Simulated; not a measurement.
# BaTe (rocksalt): the equilibrium volume

Aim: the volume at which the pressure of BaTe (rocksalt) vanishes.

Method: DFT PBE, scalar-relativistic, plane waves, PAW.

## Step 1: The starting structure

The structure is cubic, space group Fm-3m (No. 225). The conventional cell has a = 6.843 Å, b = 6.843 Å, c = 6.843 Å, α = 90.00°, β = 90.00°, γ = 90.00°. Around Ba (site symmetry m-3m) lie 6 Te at 3.42 Å. Te (site symmetry m-3m) is surrounded by 6 Ba at 3.42 Å.

Structure file:

```xyz
2
Lattice="0.0000 3.4213 3.4213 3.4213 0.0000 3.4213 3.4213 3.4213 0.0000" Properties=species:S:1:pos:R:3 pbc="T T T"
Ba    3.4213    3.4213    3.4213
Te    0.0000    0.0000    0.0000
```

## Step 2: The first run

input.yaml reads:

```yaml
crystal:
  lattice:
    - [0.0, 3.4213285921, 3.4213285921]
    - [3.4213285921, 0.0, 3.4213285921]
    - [3.4213285921, 3.4213285921, 0.0]
  atoms:
    - { symbol: Ba, position: [0.5, 0.5, 0.5] }
    - { symbol: Te, position: [0.0, 0.0, 0.0] }
basis:
  ecutwfc: 420
  ecutrho_ratio: 4
kpoints:
  mp_grid: { grid: [8, 8, 8] }
hamiltonian:
  xc: pbe
scf:
  occupations: { method: gaussian, width: 0.05 }
output:
  forces: true
  stress: true
  eigenvalues: true
```

Launch:

```
> dft run input.yaml --threads 2 --pin off --max-ram 2662MiB --backend cpu --events-out ev --progress --plain --runs-dir out
```

What it wrote, cut to the lines that bear on the results:

```text
Warning: RAYON_NUM_THREADS=2 ignored (pool sized by the plan → 2); use --threads N
[...]
Pseudopotentials: kind: paw
Pseudopotential: Ba, paw, valence charge 10, recommended cutoff 420 eV (normal), Ba.paw
Pseudopotential: Te, paw, valence charge 16, recommended cutoff 420 eV (normal), Te.paw
Functional definition: PBE
[...]
Crystal: 2 atoms, lattice volume = 80.097 Å³
Basis set: ecut = 420 eV, 1471 PW (Γ), exchange–correlation on 72×72×72 points (8 copies of the dense FFT grid, shifted against one another)
Bands: 17, of which v1, the nominal top of the filled ones, is band 13 counted from 1 (12 counted from 0)
Symmetry: 48 space group operations
Space group: Fm-3m (ITA 225), of the structure as read, at distance tolerance 4.3e-5 Å
k-points: 29 of 512
[...]
SCF iter   1: F=—  HF=-12933.061169 eV  |F-HF|=—  |Δ(HF+E_count)|=         —  Δρ=7.68e-4  dr2=1.22e-3  ethr=1.77e-3  ⟨swp⟩=9.2  Hψ=3193  notcnv=0
[...]
SCF iter   6: F=-12933.060270 eV  HF=-12933.060270 eV  |F-HF|=2.91e-10  |Δ(HF+E_count)|=   4.46e-9  Δρ=4.56e-7  dr2=6.93e-11  ethr=4.46e-11  ⟨swp⟩=3.3  Hψ=2210  notcnv=0
[...]
SCF converged after 6 iterations
Free energy (F): -12933.060270 eV
[...]
E sigma→0 (E₀):  -12933.060270 eV
Fermi energy:    7.846076 eV
[...]
--- Forces (eV/Å), atoms counted from 1 ---
  atom   1  Ba     0.00000000     0.00000000     0.00000000
  atom   2  Te    -0.00000000     0.00000000    -0.00000000
[...]
--- Stress (GPa, compression-positive) ---
        3.375094      -0.000000       0.000000
        0.000000       3.375094      -0.000000
        0.000000      -0.000000       3.375094
  P = ⅓ Tr σ = 3.3751 GPa (33.751 kbar)
--- Band table (eV; the first three rows and the last of 29) ---
  k-point 0: bands = ["-27.8205", "-27.8205", "-27.8093", "-27.8093", "-27.8093", "-19.6000", "-4.7748", "-4.7748", "-4.7748", "-2.5156", "7.1199", "7.1199", "7.1199", "10.0918", "10.0918", "10.0918", "10.3904"]
[...]
```

Wall time 1.6 s (2 threads of Arm Neoverse V1, shared host); peak memory 0.37 GiB.

Read off: volume 40.048 Å³/atom, pressure 3.38 GPa, gap on the mesh 1.45 eV.

## Step 3: Volume 40.949 Å³/atom

Changes to input.yaml since step 2:

```diff
@@ -2,5 +2,5 @@
   lattice:
-    - [0.0, 3.4213285921, 3.4213285921]
-    - [3.4213285921, 0.0, 3.4213285921]
-    - [3.4213285921, 3.4213285921, 0.0]
+    - [0.0, 3.4467991842, 3.4467991842]
+    - [3.4467991842, 0.0, 3.4467991842]
+    - [3.4467991842, 3.4467991842, 0.0]
   atoms:
```

Launch:

```
> dft run input.yaml --threads 2 --pin off --max-ram 2662MiB --backend cpu --events-out ev --progress --plain --runs-dir out
```

What it wrote, cut to the lines that bear on the results:

```text
Warning: RAYON_NUM_THREADS=2 ignored (pool sized by the plan → 2); use --threads N
[...]
[... 4 set-up lines as earlier in the session ...]
[...]
Crystal: 2 atoms, lattice volume = 81.899 Å³
Basis set: ecut = 420 eV, 1639 PW (Γ), exchange–correlation on 72×72×72 points (8 copies of the dense FFT grid, shifted against one another)
Bands: 17, of which v1, the nominal top of the filled ones, is band 13 counted from 1 (12 counted from 0)
[... 2 set-up lines as earlier in the session ...]
k-points: 29 of 512
[...]
SCF iter   1: F=—  HF=-12933.093918 eV  |F-HF|=—  |Δ(HF+E_count)|=         —  Δρ=7.48e-4  dr2=1.20e-3  ethr=1.77e-3  ⟨swp⟩=9.2  Hψ=3191  notcnv=0
[...]
SCF iter   6: F=-12933.093038 eV  HF=-12933.093038 eV  |F-HF|=4.11e-10  |Δ(HF+E_count)|=   5.52e-9  Δρ=5.57e-7  dr2=1.82e-10  ethr=8.20e-11  ⟨swp⟩=3.3  Hψ=2240  notcnv=0
[...]
SCF converged after 6 iterations
Free energy (F): -12933.093038 eV
[...]
E sigma→0 (E₀):  -12933.093038 eV
Fermi energy:    7.627273 eV
[...]
--- Forces (eV/Å), atoms counted from 1 ---
  atom   1  Ba     0.00000000    -0.00000000    -0.00000000
  atom   2  Te    -0.00000000     0.00000000     0.00000000
[...]
--- Stress (GPa, compression-positive) ---
        2.467543       0.000000       0.000000
       -0.000000       2.467543       0.000000
        0.000000       0.000000       2.467543
  P = ⅓ Tr σ = 2.4675 GPa (24.675 kbar)
--- Band table (eV; the first three rows and the last of 29) ---
  k-point 0: bands = ["-28.0477", "-28.0477", "-28.0372", "-28.0372", "-28.0372", "-19.9032", "-5.0716", "-5.0716", "-5.0716", "-2.7105", "6.8753", "6.8753", "6.8753", "9.8622", "9.8622", "9.8622", "10.0492"]
[...]
```

Run time: 1.6 s. Hardware: 2 threads of Arm Neoverse V1, shared host; peak memory 0.37 GiB.

Result: volume 40.949 Å³/atom, pressure 2.47 GPa, gap on the mesh 1.50 eV.

## Step 4: Stepping to 44.137 Å³/atom

Changes to input.yaml since step 3:

```diff
@@ -2,5 +2,5 @@
   lattice:
-    - [0.0, 3.4467991842, 3.4467991842]
-    - [3.4467991842, 0.0, 3.4467991842]
-    - [3.4467991842, 3.4467991842, 0.0]
+    - [0.0, 3.5340162973, 3.5340162973]
+    - [3.5340162973, 0.0, 3.5340162973]
+    - [3.5340162973, 3.5340162973, 0.0]
   atoms:
```

Launch:

```
> dft run input.yaml --threads 2 --pin off --max-ram 2662MiB --backend cpu --events-out ev --progress --plain --runs-dir out
```

What it wrote, cut to the lines that bear on the results:

```text
Warning: RAYON_NUM_THREADS=2 ignored (pool sized by the plan → 2); use --threads N
[...]
[... 4 set-up lines as earlier in the session ...]
[...]
Crystal: 2 atoms, lattice volume = 88.275 Å³
Basis set: ecut = 420 eV, 1759 PW (Γ), exchange–correlation on 72×72×72 points (8 copies of the dense FFT grid, shifted against one another)
Bands: 17, of which v1, the nominal top of the filled ones, is band 13 counted from 1 (12 counted from 0)
[... 1 set-up line as earlier in the session ...]
Space group: Fm-3m (ITA 225), of the structure as read, at distance tolerance 4.5e-5 Å
k-points: 29 of 512
[...]
SCF iter   1: F=—  HF=-12933.138702 eV  |F-HF|=—  |Δ(HF+E_count)|=         —  Δρ=6.67e-4  dr2=1.02e-3  ethr=1.77e-3  ⟨swp⟩=9.4  Hψ=3202  notcnv=0
[...]
SCF iter   6: F=-12933.138033 eV  HF=-12933.138033 eV  |F-HF|=8.00e-11  |Δ(HF+E_count)|=   1.25e-8  Δρ=8.07e-7  dr2=9.10e-10  ethr=3.85e-10  ⟨swp⟩=6.8  Hψ=2589  notcnv=0
[...]
SCF converged after 6 iterations
Free energy (F): -12933.138033 eV
[...]
E sigma→0 (E₀):  -12933.138033 eV
Fermi energy:    6.923725 eV
[...]
--- Forces (eV/Å), atoms counted from 1 ---
  atom   1  Ba     0.00000000    -0.00000000    -0.00000000
  atom   2  Te    -0.00000000    -0.00000000    -0.00000000
[...]
--- Stress (GPa, compression-positive) ---
       -0.042805      -0.000000      -0.000000
       -0.000000      -0.042805      -0.000000
       -0.000000      -0.000000      -0.042805
  P = ⅓ Tr σ = -0.0428 GPa (-0.428 kbar)
--- Band table (eV; the first three rows and the last of 29) ---
  k-point 0: bands = ["-28.7785", "-28.7785", "-28.7701", "-28.7701", "-28.7701", "-20.8945", "-6.0416", "-6.0416", "-6.0416", "-3.3339", "6.0948", "6.0948", "6.0948", "8.9602", "9.1163", "9.1163", "9.1163"]
[...]
```

Wall time 1.6 s (2 threads of Arm Neoverse V1, shared host); peak memory 0.37 GiB.

In short: volume 44.137 Å³/atom, pressure -0.04 GPa, gap on the mesh 1.66 eV.

## Step 5: Volume 44.070 Å³/atom

Changes to input.yaml since step 4:

```diff
@@ -2,5 +2,5 @@
   lattice:
-    - [0.0, 3.5340162973, 3.5340162973]
-    - [3.5340162973, 0.0, 3.5340162973]
-    - [3.5340162973, 3.5340162973, 0.0]
+    - [0.0, 3.5322318865, 3.5322318865]
+    - [3.5322318865, 0.0, 3.5322318865]
+    - [3.5322318865, 3.5322318865, 0.0]
   atoms:
```

Launch:

```
> dft run input.yaml --threads 2 --pin off --max-ram 2662MiB --backend cpu --events-out ev --progress --plain --runs-dir out
```

What it wrote, cut to the lines that bear on the results:

```text
Warning: RAYON_NUM_THREADS=2 ignored (pool sized by the plan → 2); use --threads N
[...]
[... 4 set-up lines as earlier in the session ...]
[...]
Crystal: 2 atoms, lattice volume = 88.141 Å³
Basis set: ecut = 420 eV, 1759 PW (Γ), exchange–correlation on 72×72×72 points (8 copies of the dense FFT grid, shifted against one another)
Bands: 17, of which v1, the nominal top of the filled ones, is band 13 counted from 1 (12 counted from 0)
[... 2 set-up lines as earlier in the session ...]
k-points: 29 of 512
[...]
SCF iter   1: F=—  HF=-12933.138677 eV  |F-HF|=—  |Δ(HF+E_count)|=         —  Δρ=6.91e-4  dr2=1.11e-3  ethr=1.77e-3  ⟨swp⟩=9.5  Hψ=3207  notcnv=0
[...]
SCF iter   6: F=-12933.138054 eV  HF=-12933.138054 eV  |F-HF|=6.11e-10  |Δ(HF+E_count)|=   6.56e-9  Δρ=5.12e-7  dr2=2.14e-10  ethr=5.46e-11  ⟨swp⟩=3.3  Hψ=2222  notcnv=0
[...]
SCF converged after 6 iterations
Free energy (F): -12933.138054 eV
[...]
E sigma→0 (E₀):  -12933.138054 eV
Fermi energy:    6.937437 eV
[...]
--- Forces (eV/Å), atoms counted from 1 ---
  atom   1  Ba     0.00000000    -0.00000000     0.00000000
  atom   2  Te    -0.00000000    -0.00000000    -0.00000000
[...]
--- Stress (GPa, compression-positive) ---
        0.000361      -0.000000      -0.000000
        0.000000       0.000361       0.000000
       -0.000000      -0.000000       0.000361
  P = ⅓ Tr σ = 0.0004 GPa (0.004 kbar)
--- Band table (eV; the first three rows and the last of 29) ---
  k-point 0: bands = ["-28.7643", "-28.7643", "-28.7559", "-28.7559", "-28.7559", "-20.8749", "-6.0224", "-6.0224", "-6.0224", "-3.3219", "6.1099", "6.1099", "6.1099", "8.9813", "9.1310", "9.1310", "9.1310"]
[...]
```

It took 1.6 s on 2 threads of Arm Neoverse V1, shared host; peak memory 0.37 GiB.

This gives: volume 44.070 Å³/atom, pressure 0.00 GPa, gap on the mesh 1.66 eV.

## Step 6: The way to zero pressure

```csv
step,level,mesh,relaxed,volume (Å³/atom),pressure (GPa)
2,PBE,8×8×8,nothing,40.048,3.38
3,PBE,8×8×8,nothing,40.949,2.47
4,PBE,8×8×8,nothing,44.137,-0.04
5,PBE,8×8×8,nothing,44.070,0.00
```

The cell before and after:

| cell as typed | before | after | change |
| --- | --- | --- | --- |
| a (Å) | 4.838 | 4.995 | +3.2 % |
| b (Å) | 4.838 | 4.995 | +3.2 % |
| c (Å) | 4.838 | 4.995 | +3.2 % |
| volume (Å³/atom) | 40.048 | 44.070 | +10.0 % |
| shortest distance (Å) | 3.421 | 3.532 | +3.2 % |
| space group | Fm-3m | Fm-3m | same |

## Step 7: What came out

| quantity | value |
| --- | --- |
| volume | 44.070 Å³/atom |
| pressure | 0.00 GPa |
| conventional cell | a = 7.064 Å, b = 7.064 Å, c = 7.064 Å, α = 90.00°, β = 90.00°, γ = 90.00° |
| gap on the mesh | 1.66 eV |

Over the 4 runs shown the cell moved from 40.05 to 44.07 Å³/atom, a change of +10.0 %, where the pressure is zero within 0.01 GPa.

The gaps are Kohn-Sham values of a semilocal functional, not quasiparticle or optical gaps. Such gaps usually fall short of the measured ones; spin-orbit coupling, left out here, narrows gaps with Te, so the two errors partly cancel. Spin-orbit coupling is left out, though the cell holds Te; it can move the gap.
